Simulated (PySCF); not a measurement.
# C2H9BOSi: core binding energies at several levels of theory, part 2 of 3

PySCF 2.14.0. Atoms count from 0. Earlier steps stand in the parts before.

### Step 6. Core-electron binding energies: PBE, X2C

Job settings and geometry (Å):

```
{"job": {"kind": "xps", "xc": "PBE"}, "charge": 0, "multiplicity": 1}
C     -1.944654    -0.056138    -0.210562
B     -1.140817     1.207564     0.275066
O      0.044242     1.130096     0.923038
C      0.715560    -0.076992     1.221095
Si     2.050426    -0.456575    -0.080507
H     -2.855432     0.213346    -0.762394
H     -2.247973    -0.679510     0.649949
H     -1.330962    -0.704933    -0.859143
H     -1.531788     2.343858     0.110782
H      1.201894     0.039686     2.204126
H      0.017800    -0.928226     1.309928
H      3.030621     0.666286    -0.145064
H      1.412898    -0.629681    -1.420520
H      2.757659    -1.717908     0.300081
```

Method: delta-SCF UKS PBE, pcX-2 on the ionised atom, pcseg-1 elsewhere, spin-free X2C.

Output:

```text
ground state, core basis on atom 0 (C), 150 functions
  cycle   1  E = -471.33003055  |g| = 6.66e-01
  cycle   2  E = -471.03455497  |g| = 1.35e+00
  cycle   3  E = -471.41811598  |g| = 2.53e-01
  cycle   4  E = -471.43189372  |g| = 6.02e-02
  cycle   5  E = -471.43272803  |g| = 1.10e-02
  cycle   6  E = -471.43275854  |g| = 3.09e-03
  cycle   7  E = -471.43276004  |g| = 9.81e-04
  cycle   8  E = -471.43276007  |g| = 3.01e-04
  E(ground) = -471.43233925 Eh
hole in C 1s of atom 0
  cycle   1  E = -460.24809167  |g| = 1.52e+00
  cycle   2  E = -459.40666033  |g| = 1.95e+00
  cycle   3  E = -460.70433630  |g| = 4.74e-01
  cycle   4  E = -460.67743551  |g| = 5.46e-01
  cycle   5  E = -460.79812598  |g| = 4.72e-02
  cycle   6  E = -460.79904286  |g| = 1.33e-02
  cycle   7  E = -460.79910767  |g| = 6.28e-03
  cycle   8  E = -460.79912847  |g| = 8.79e-04
  cycle   9  E = -460.79913002  |g| = 2.70e-04
  E(ion) = -460.79866553 Eh   <S^2> = 0.7598   hole on atom = 1.000   binding energy = 289.357 eV
ground state, core basis on atom 1 (B), 150 functions
  cycle   1  E = -471.43014992  |g| = 5.65e-02
  cycle   2  E = -471.43012338  |g| = 1.79e-02
  cycle   3  E = -471.43004126  |g| = 2.72e-02
  cycle   4  E = -471.43018753  |g| = 6.21e-03
  cycle   5  E = -471.43019551  |g| = 4.45e-04
  E(ground) = -471.42990449 Eh
hole in B 1s of atom 1
  cycle   1  E = -463.83726148  |g| = 1.18e+00
  cycle   2  E = -461.42608755  |g| = 2.06e+00
  cycle   3  E = -464.07416584  |g| = 5.09e-01
  cycle   4  E = -464.21174811  |g| = 3.20e-01
  cycle   5  E = -464.21587588  |g| = 2.97e-01
  cycle   6  E = -464.25249169  |g| = 4.07e-02
  cycle   7  E = -464.25345289  |g| = 1.74e-02
  cycle   8  E = -464.25362479  |g| = 4.53e-03
  cycle   9  E = -464.25364097  |g| = 1.86e-03
  cycle  10  E = -464.25364525  |g| = 1.11e-03
  cycle  11  E = -464.25364727  |g| = 4.34e-04
  E(ion) = -464.25332288 Eh   <S^2> = 0.7929   hole on atom = 1.000   binding energy = 195.285 eV
ground state, core basis on atom 2 (O), 150 functions
  cycle   1  E = -471.46103648  |g| = 1.15e-01
  cycle   2  E = -471.46012369  |g| = 7.93e-02
  cycle   3  E = -471.45966852  |g| = 9.46e-02
  cycle   4  E = -471.46126042  |g| = 6.18e-03
  cycle   5  E = -471.46127204  |g| = 6.72e-04
  cycle   6  E = -471.46127237  |g| = 2.62e-04
  E(ground) = -471.46096915 Eh
hole in O 1s of atom 2
  cycle   1  E = -450.87035308  |g| = 2.25e+00
  cycle   2  E = -449.53081295  |g| = 2.70e+00
  cycle   3  E = -451.53890539  |g| = 5.70e-01
  cycle   4  E = -451.62751148  |g| = 3.65e-01
  cycle   5  E = -451.69737630  |g| = 9.06e-02
  cycle   6  E = -451.70051090  |g| = 1.28e-02
  cycle   7  E = -451.70061410  |g| = 3.56e-03
  cycle   8  E = -451.70062205  |g| = 1.11e-03
  cycle   9  E = -451.70062255  |g| = 2.37e-04
  E(ion) = -451.70026315 Eh   <S^2> = 0.7569   hole on atom = 1.000   binding energy = 537.716 eV
ground state, core basis on atom 3 (C), 150 functions
  cycle   1  E = -471.43491707  |g| = 9.53e-02
  cycle   2  E = -471.43186183  |g| = 1.43e-01
  cycle   3  E = -471.43534450  |g| = 3.98e-02
  cycle   4  E = -471.43560168  |g| = 1.39e-02
  cycle   5  E = -471.43565079  |g| = 8.37e-04
  cycle   6  E = -471.43565113  |g| = 1.74e-04
  E(ground) = -471.43519231 Eh
hole in C 1s of atom 3
  cycle   1  E = -460.17355837  |g| = 1.52e+00
  cycle   2  E = -457.63729729  |g| = 2.68e+00
  cycle   3  E = -460.46248279  |g| = 7.80e-01
  cycle   4  E = -460.61670240  |g| = 5.80e-01
  cycle   5  E = -460.73232558  |g| = 1.42e-01
  cycle   6  E = -460.74062410  |g| = 4.12e-02
  cycle   7  E = -460.74155123  |g| = 8.47e-03
  cycle   8  E = -460.74158408  |g| = 3.01e-03
  cycle   9  E = -460.74159088  |g| = 5.98e-04
  cycle  10  E = -460.74159059  |g| = 1.92e-04
  E(ion) = -460.74115414 Eh   <S^2> = 0.7629   hole on atom = 1.000   binding energy = 291.000 eV
ground state, core basis on atom 4 (Si), 161 functions
  cycle   1  E = -471.49934168  |g| = 2.67e-01
  cycle   2  E = -471.49931267  |g| = 4.46e-02
  cycle   3  E = -471.49907222  |g| = 4.80e-02
  cycle   4  E = -471.49949285  |g| = 1.74e-02
  cycle   5  E = -471.49955699  |g| = 4.03e-03
  cycle   6  E = -471.49955941  |g| = 6.18e-04
  cycle   7  E = -471.49956025  |g| = 8.67e-05
  E(ground) = -471.49938892 Eh
hole in Si 1s of atom 4
  cycle   1  E = -402.67363455  |g| = 4.42e+00
  cycle   2  E = -400.94707775  |g| = 2.67e+00
  cycle   3  E = -399.45734407  |g| = 1.93e+00
  cycle   4  E = -403.51433479  |g| = 6.57e-01
  cycle   5  E = -403.66662582  |g| = 4.51e-01
  cycle   6  E = -403.74497745  |g| = 1.90e-01
  cycle   7  E = -403.75816147  |g| = 4.40e-02
  cycle   8  E = -403.75929526  |g| = 1.11e-02
  cycle   9  E = -403.75935971  |g| = 3.58e-03
  cycle  10  E = -403.75936435  |g| = 1.19e-03
  cycle  11  E = -403.75936589  |g| = 2.73e-04
  E(ion) = -403.75920326 Eh   <S^2> = 0.7515   hole on atom = 1.000   binding energy = 1843.304 eV
hole in Si 2p of atom 4
  cycle   1  E = -467.25902986  |g| = 1.23e+00
  cycle   2  E = -466.31447610  |g| = 1.50e+00
  cycle   3  E = -467.43332893  |g| = 4.81e-01
  cycle   4  E = -467.57728187  |g| = 1.49e-01
  cycle   5  E = -467.58097027  |g| = 1.27e-01
  cycle   6  E = -467.58693823  |g| = 3.49e-02
  cycle   7  E = -467.58748725  |g| = 7.99e-03
  cycle   8  E = -467.58752095  |g| = 2.72e-03
  cycle   9  E = -467.58752438  |g| = 9.78e-04
  cycle  10  E = -467.58752594  |g| = 4.17e-04
  E(ion) = -467.58737743 Eh   <S^2> = 0.7519   hole on atom = 1.002   binding energy = 106.451 eV
  2p3/2 = 106.238 eV   2p1/2 = 106.861 eV
```

Run time: 42 s. Hardware: 1 thread of Arm Neoverse N1, shared host; peak memory 0.62 GiB.

Binding energies by hole, beside the orbital energy of the ground state; the difference holds orbital relaxation and, for a density functional, its self-interaction error:

```csv
hole,stands for,environment,ΔSCF (eV; 2p as the shell's mean),−ε (eV),⟨S²⟩
C1s on C0,C0,methyl carbon bonded to B,289.36,268.5,0.760
B1s on B1,B1,"boron bonded to C, O, H",195.28,177.2,0.793
O1s on O2,O2,"oxygen bonded to C, B",537.72,511.3,0.757
C1s on C3,C3,sp3 CH2 bonded to O and Si,291.00,270.6,0.763
Si1s on Si4,Si4,"silicon bonded to C, 3 H",1843.30,1783.5,0.752
Si2p on Si4,Si4,"silicon bonded to C, 3 H",106.45,94.1,0.752
```

With the spin-orbit splitting: Si4 2p3/2 106.24, 2p1/2 106.86 eV. The table gives each 2p level as the mean over the whole 2p shell (two parts 2p3/2, one part 2p1/2), which differs a little from the single hole in the log.

### Step 7. X-ray photoelectron lines: HF, X2C

Same as in step 6 but for these lines:

```diff
@@ -1,2 +1,2 @@
-{"job": {"kind": "xps", "xc": "PBE"}, "charge": 0, "multiplicity": 1}
+{"job": {"kind": "xps", "xc": "HF"}, "charge": 0, "multiplicity": 1}
 C     -1.944654    -0.056138    -0.210562
```

Method: delta-SCF UKS HF, pcX-2 on the ionised atom, pcseg-1 elsewhere, spin-free X2C.

Output:

```text
ground state, core basis on atom 0 (C), 150 functions
  cycle   1  E = -469.98634178  |g| = 5.18e-01
  cycle   2  E = -470.05459859  |g| = 2.66e-01
  cycle   3  E = -470.06870880  |g| = 7.23e-02
  cycle   4  E = -470.07028298  |g| = 1.31e-02
  cycle   5  E = -470.07034335  |g| = 3.51e-03
  cycle   6  E = -470.07034856  |g| = 7.47e-04
  cycle   7  E = -470.07034894  |g| = 1.94e-04
  E(ground) = -470.07034894 Eh
hole in C 1s of atom 0
  cycle   1  E = -458.86467373  |g| = 1.49e+00
  cycle   2  E = -459.23788565  |g| = 7.19e-01
  cycle   3  E = -459.40533942  |g| = 9.78e-02
  cycle   4  E = -459.40909796  |g| = 2.65e-02
  cycle   5  E = -459.40955950  |g| = 1.55e-02
  cycle   6  E = -459.40995637  |g| = 7.56e-03
  cycle   7  E = -459.41010096  |g| = 1.85e-03
  cycle   8  E = -459.41010816  |g| = 5.39e-04
  cycle   9  E = -459.41010859  |g| = 2.21e-04
  E(ion) = -459.41010859 Eh   <S^2> = 0.7818   hole on atom = 1.000   binding energy = 290.080 eV
ground state, core basis on atom 1 (B), 150 functions
  cycle   1  E = -470.06869216  |g| = 2.63e-02
  cycle   2  E = -470.06879026  |g| = 4.30e-03
  cycle   3  E = -470.06879476  |g| = 1.81e-03
  cycle   4  E = -470.06879548  |g| = 4.27e-04
  E(ground) = -470.06879548 Eh
hole in B 1s of atom 1
  cycle   1  E = -462.45417187  |g| = 1.15e+00
  cycle   2  E = -462.73785663  |g| = 4.97e-01
  cycle   3  E = -462.83469453  |g| = 1.55e-01
  cycle   4  E = -462.84425175  |g| = 4.72e-02
  cycle   5  E = -462.84545143  |g| = 1.59e-02
  cycle   6  E = -462.84594490  |g| = 1.10e-02
  cycle   7  E = -462.84631306  |g| = 8.48e-03
  cycle   8  E = -462.84666488  |g| = 6.87e-03
  cycle   9  E = -462.84707177  |g| = 5.42e-03
  cycle  10  E = -462.84740999  |g| = 3.59e-03
  cycle  11  E = -462.84756219  |g| = 1.92e-03
  cycle  12  E = -462.84758214  |g| = 7.79e-04
  cycle  13  E = -462.84758605  |g| = 3.45e-04
  E(ion) = -462.84758605 Eh   <S^2> = 0.9006   hole on atom = 1.000   binding energy = 196.499 eV
ground state, core basis on atom 2 (O), 150 functions
  cycle   1  E = -470.10446712  |g| = 3.57e-02
  cycle   2  E = -470.10457703  |g| = 7.73e-03
  cycle   3  E = -470.10458568  |g| = 4.66e-03
  cycle   4  E = -470.10458926  |g| = 4.41e-04
  E(ground) = -470.10458926 Eh
hole in O 1s of atom 2
  cycle   1  E = -449.52019118  |g| = 2.21e+00
  cycle   2  E = -450.04455990  |g| = 1.17e+00
  cycle   3  E = -450.33993355  |g| = 1.06e-01
  cycle   4  E = -450.34331943  |g| = 2.13e-02
  cycle   5  E = -450.34369462  |g| = 1.09e-02
  cycle   6  E = -450.34381905  |g| = 3.99e-03
  cycle   7  E = -450.34383935  |g| = 1.22e-03
  cycle   8  E = -450.34384135  |g| = 3.77e-04
  E(ion) = -450.34384135 Eh   <S^2> = 0.7688   hole on atom = 1.000   binding energy = 537.717 eV
ground state, core basis on atom 3 (C), 150 functions
  cycle   1  E = -470.07545281  |g| = 4.63e-02
  cycle   2  E = -470.07566437  |g| = 2.72e-02
  cycle   3  E = -470.07579205  |g| = 3.53e-03
  cycle   4  E = -470.07579500  |g| = 5.59e-04
  cycle   5  E = -470.07579515  |g| = 2.46e-04
  E(ground) = -470.07579515 Eh
hole in C 1s of atom 3
  cycle   1  E = -458.79143521  |g| = 1.49e+00
  cycle   2  E = -459.12569036  |g| = 8.24e-01
  cycle   3  E = -459.34707148  |g| = 1.25e-01
  cycle   4  E = -459.35341179  |g| = 3.44e-02
  cycle   5  E = -459.35416189  |g| = 1.82e-02
  cycle   6  E = -459.35467752  |g| = 1.11e-02
  cycle   7  E = -459.35502279  |g| = 4.56e-03
  cycle   8  E = -459.35508382  |g| = 1.66e-03
  cycle   9  E = -459.35508994  |g| = 8.70e-04
  cycle  10  E = -459.35509167  |g| = 4.17e-04
  E(ion) = -459.35509167 Eh   <S^2> = 0.7956   hole on atom = 1.000   binding energy = 291.725 eV
ground state, core basis on atom 4 (Si), 161 functions
  cycle   1  E = -470.13909239  |g| = 7.24e-02
  cycle   2  E = -470.13927580  |g| = 7.91e-03
  cycle   3  E = -470.13928736  |g| = 3.01e-03
  cycle   4  E = -470.13928967  |g| = 8.00e-04
  cycle   5  E = -470.13928991  |g| = 2.66e-04
  E(ground) = -470.13928991 Eh
hole in Si 1s of atom 4
  cycle   1  E = -401.19701659  |g| = 4.32e+00
  cycle   2  E = -402.15228190  |g| = 1.00e+00
  cycle   3  E = -402.24437622  |g| = 7.64e-02
  cycle   4  E = -402.24582469  |g| = 1.79e-02
  cycle   5  E = -402.24598185  |g| = 7.46e-03
  cycle   6  E = -402.24602809  |g| = 3.16e-03
  cycle   7  E = -402.24604657  |g| = 1.73e-03
  cycle   8  E = -402.24605523  |g| = 8.28e-04
  cycle   9  E = -402.24605720  |g| = 3.64e-04
  E(ion) = -402.24605720 Eh   <S^2> = 0.7551   hole on atom = 1.000   binding energy = 1847.469 eV
hole in Si 2p of atom 4
  cycle   1  E = -465.90823347  |g| = 1.20e+00
  cycle   2  E = -466.20021645  |g| = 3.86e-01
  cycle   3  E = -466.22463520  |g| = 2.98e-02
  cycle   4  E = -466.22518452  |g| = 1.38e-02
  cycle   5  E = -466.22533665  |g| = 7.32e-03
  cycle   6  E = -466.22541770  |g| = 3.77e-03
  cycle   7  E = -466.22545367  |g| = 1.71e-03
  cycle   8  E = -466.22546278  |g| = 6.18e-04
  cycle   9  E = -466.22546367  |g| = 2.27e-04
  E(ion) = -466.22546367 Eh   <S^2> = 0.7620   hole on atom = 1.002   binding energy = 106.501 eV
  2p3/2 = 106.308 eV   2p1/2 = 106.902 eV
```

Wall time 40 s (1 thread of Arm Neoverse N1, shared host); peak memory 0.64 GiB.

The holes in one table. −ε is the ground-state orbital energy:

```csv
hole,stands for,environment,ΔSCF (eV; 2p as the shell's mean),−ε (eV),⟨S²⟩
C1s on C0,C0,methyl carbon bonded to B,290.08,304.9,0.782
B1s on B1,B1,"boron bonded to C, O, H",196.50 (doubtful),207.2,0.901
O1s on O2,O2,"oxygen bonded to C, B",537.72,560.1,0.769
C1s on C3,C3,sp3 CH2 bonded to O and Si,291.73,307.1,0.796
Si1s on Si4,Si4,"silicon bonded to C, 3 H",1847.47,1876.0,0.755
Si2p on Si4,Si4,"silicon bonded to C, 3 H",106.51,115.1,0.762
```

Doubtful: the ion did not converge, its hole moved, or its ⟨S²⟩ is well above 0.75.

With the spin-orbit splitting: Si4 2p3/2 106.31, 2p1/2 106.90 eV. The table gives each 2p level as the mean over the whole 2p shell (two parts 2p3/2, one part 2p1/2), which differs a little from the single hole in the log.

### Step 8. X-ray photoelectron lines: SCAN, X2C

Same as in step 7 but for these lines:

```diff
@@ -1,2 +1,2 @@
-{"job": {"kind": "xps", "xc": "HF"}, "charge": 0, "multiplicity": 1}
+{"job": {"kind": "xps", "basis": "pcX-1"}, "charge": 0, "multiplicity": 1}
 C     -1.944654    -0.056138    -0.210562
```

Level: delta-SCF UKS SCAN, pcX-1 on the ionised atom, pcseg-1 elsewhere, spin-free X2C.

Output:

```text
ground state, core basis on atom 0 (C), 129 functions
  cycle   1  E = -471.63296840  |g| = 6.13e-01
  cycle   2  E = -471.47115200  |g| = 1.08e+00
  cycle   3  E = -471.70836677  |g| = 1.97e-01
  cycle   4  E = -471.71662442  |g| = 4.27e-02
  cycle   5  E = -471.71705600  |g| = 8.07e-03
  cycle   6  E = -471.71707160  |g| = 2.45e-03
  cycle   7  E = -471.71707254  |g| = 1.17e-03
  cycle   8  E = -471.71706997  |g| = 3.01e-04
  E(ground) = -471.75674075 Eh
hole in C 1s of atom 0
  cycle   1  E = -460.50138297  |g| = 1.50e+00
  cycle   2  E = -460.01253844  |g| = 1.67e+00
  cycle   3  E = -460.98908122  |g| = 4.04e-01
  cycle   4  E = -460.99447674  |g| = 3.86e-01
  cycle   5  E = -461.05372519  |g| = 3.91e-02
  cycle   6  E = -461.05433201  |g| = 7.78e-03
  cycle   7  E = -461.05435539  |g| = 4.89e-03
  cycle   8  E = -461.05436930  |g| = 1.19e-03
  cycle   9  E = -461.05437250  |g| = 5.06e-04
  cycle  10  E = -461.05437024  |g| = 2.04e-04
  E(ion) = -461.09244347 Eh   <S^2> = 0.7657   hole on atom = 1.000   binding energy = 290.190 eV
ground state, core basis on atom 1 (B), 129 functions
  cycle   1  E = -471.71617567  |g| = 3.58e-02
  cycle   2  E = -471.71598231  |g| = 4.09e-02
  cycle   3  E = -471.71641105  |g| = 9.02e-03
  cycle   4  E = -471.71642239  |g| = 6.16e-03
  cycle   5  E = -471.71642973  |g| = 2.49e-04
  E(ground) = -471.75716670 Eh
hole in B 1s of atom 1
  cycle   1  E = -464.10538230  |g| = 1.16e+00
  cycle   2  E = -462.01550891  |g| = 1.84e+00
  cycle   3  E = -464.32663043  |g| = 5.07e-01
  cycle   4  E = -464.47811365  |g| = 2.58e-01
  cycle   5  E = -464.48078832  |g| = 2.54e-01
  cycle   6  E = -464.50705910  |g| = 3.20e-02
  cycle   7  E = -464.50767314  |g| = 1.83e-02
  cycle   8  E = -464.50792842  |g| = 7.87e-03
  cycle   9  E = -464.50802144  |g| = 5.72e-03
  cycle  10  E = -464.50807628  |g| = 3.37e-03
  cycle  11  E = -464.50809489  |g| = 1.30e-03
  cycle  12  E = -464.50809590  |g| = 3.83e-04
  E(ion) = -464.54828936 Eh   <S^2> = 0.8301   hole on atom = 1.000   binding energy = 196.164 eV
ground state, core basis on atom 2 (O), 129 functions
  cycle   1  E = -471.71969122  |g| = 2.59e-02
  cycle   2  E = -471.71959397  |g| = 2.86e-02
  cycle   3  E = -471.71971125  |g| = 1.26e-02
  cycle   4  E = -471.71973904  |g| = 2.61e-03
  cycle   5  E = -471.71974001  |g| = 2.64e-04
  E(ground) = -471.75662017 Eh
hole in O 1s of atom 2
  cycle   1  E = -451.10035104  |g| = 2.22e+00
  cycle   2  E = -450.42217914  |g| = 2.28e+00
  cycle   3  E = -451.83493724  |g| = 4.66e-01
  cycle   4  E = -451.90126049  |g| = 1.84e-01
  cycle   5  E = -451.91910991  |g| = 5.59e-02
  cycle   6  E = -451.92051332  |g| = 8.24e-03
  cycle   7  E = -451.92054893  |g| = 3.24e-03
  cycle   8  E = -451.92055402  |g| = 1.19e-03
  cycle   9  E = -451.92055522  |g| = 3.69e-04
  E(ion) = -451.95852850 Eh   <S^2> = 0.7618   hole on atom = 1.000   binding energy = 538.734 eV
ground state, core basis on atom 3 (C), 129 functions
  cycle   1  E = -471.71625976  |g| = 3.88e-02
  cycle   2  E = -471.71565790  |g| = 6.27e-02
  cycle   3  E = -471.71654297  |g| = 8.86e-03
  cycle   4  E = -471.71655116  |g| = 5.65e-03
  cycle   5  E = -471.71655722  |g| = 5.09e-04
  cycle   6  E = -471.71655704  |g| = 8.25e-05
  E(ground) = -471.75574144 Eh
hole in C 1s of atom 3
  cycle   1  E = -460.42058241  |g| = 1.50e+00
  cycle   2  E = -458.61652480  |g| = 2.35e+00
  cycle   3  E = -460.81819425  |g| = 6.07e-01
  cycle   4  E = -460.91471700  |g| = 4.42e-01
  cycle   5  E = -460.98411983  |g| = 1.10e-01
  cycle   6  E = -460.98872052  |g| = 2.78e-02
  cycle   7  E = -460.98915446  |g| = 5.69e-03
  cycle   8  E = -460.98918010  |g| = 2.91e-03
  cycle   9  E = -460.98918669  |g| = 1.50e-03
  cycle  10  E = -460.98918944  |g| = 5.45e-04
  cycle  11  E = -460.98919028  |g| = 1.33e-04
  E(ion) = -461.02802784 Eh   <S^2> = 0.7739   hole on atom = 1.000   binding energy = 291.916 eV
ground state, core basis on atom 4 (Si), 141 functions
  cycle   1  E = -471.81383313  |g| = 1.83e-01
  cycle   2  E = -471.81357893  |g| = 5.40e-02
  cycle   3  E = -471.81334815  |g| = 5.72e-02
  cycle   4  E = -471.81422285  |g| = 8.90e-03
  cycle   5  E = -471.81423248  |g| = 4.96e-03
  cycle   6  E = -471.81423770  |g| = 1.91e-04
  E(ground) = -471.81189015 Eh
hole in Si 1s of atom 4
  cycle   1  E = -402.88615647  |g| = 4.35e+00
  cycle   2  E = -403.12666541  |g| = 2.04e+00
  cycle   3  E = -403.71284760  |g| = 6.33e-01
  cycle   4  E = -403.89828068  |g| = 3.09e-01
  cycle   5  E = -403.93225095  |g| = 1.47e-01
  cycle   6  E = -403.94094652  |g| = 2.00e-02
  cycle   7  E = -403.94109177  |g| = 9.34e-03
  cycle   8  E = -403.94113854  |g| = 3.04e-03
  cycle   9  E = -403.94114203  |g| = 8.52e-04
  cycle  10  E = -403.94114306  |g| = 2.36e-04
  E(ion) = -403.94762932 Eh   <S^2> = 0.7524   hole on atom = 1.000   binding energy = 1846.681 eV
hole in Si 2p of atom 4
  cycle   1  E = -467.54162491  |g| = 1.23e+00
  cycle   2  E = -467.49846150  |g| = 1.00e+00
  cycle   3  E = -467.83500998  |g| = 2.14e-01
  cycle   4  E = -467.85304955  |g| = 1.37e-01
  cycle   5  E = -467.85959261  |g| = 4.35e-02
  cycle   6  E = -467.86046636  |g| = 6.70e-03
  cycle   7  E = -467.86048696  |g| = 2.77e-03
  cycle   8  E = -467.86049246  |g| = 7.18e-04
  cycle   9  E = -467.86049186  |g| = 2.06e-04
  E(ion) = -467.87034898 Eh   <S^2> = 0.7521   hole on atom = 1.002   binding energy = 107.255 eV
  2p3/2 = 107.054 eV   2p1/2 = 107.674 eV
```

It took 54 s on 1 thread of Arm Neoverse N1, shared host; peak memory 0.55 GiB.

Binding energies by hole, beside the orbital energy of the ground state; the difference holds orbital relaxation and, for a density functional, its self-interaction error:

```csv
hole,stands for,environment,ΔSCF (eV; 2p as the shell's mean),−ε (eV),⟨S²⟩
C1s on C0,C0,methyl carbon bonded to B,290.19,272.8,0.766
B1s on B1,B1,"boron bonded to C, O, H",196.16,180.2,0.830
O1s on O2,O2,"oxygen bonded to C, B",538.73,517.0,0.762
C1s on C3,C3,sp3 CH2 bonded to O and Si,291.92,275.0,0.774
Si1s on Si4,Si4,"silicon bonded to C, 3 H",1846.68,1793.4,0.752
Si2p on Si4,Si4,"silicon bonded to C, 3 H",107.26,96.3,0.752
```

With the spin-orbit splitting: Si4 2p3/2 107.05, 2p1/2 107.67 eV. The table gives each 2p level as the mean over the whole 2p shell (two parts 2p3/2, one part 2p1/2), which differs a little from the single hole in the log.

(Part 2 of 3 ends here.)
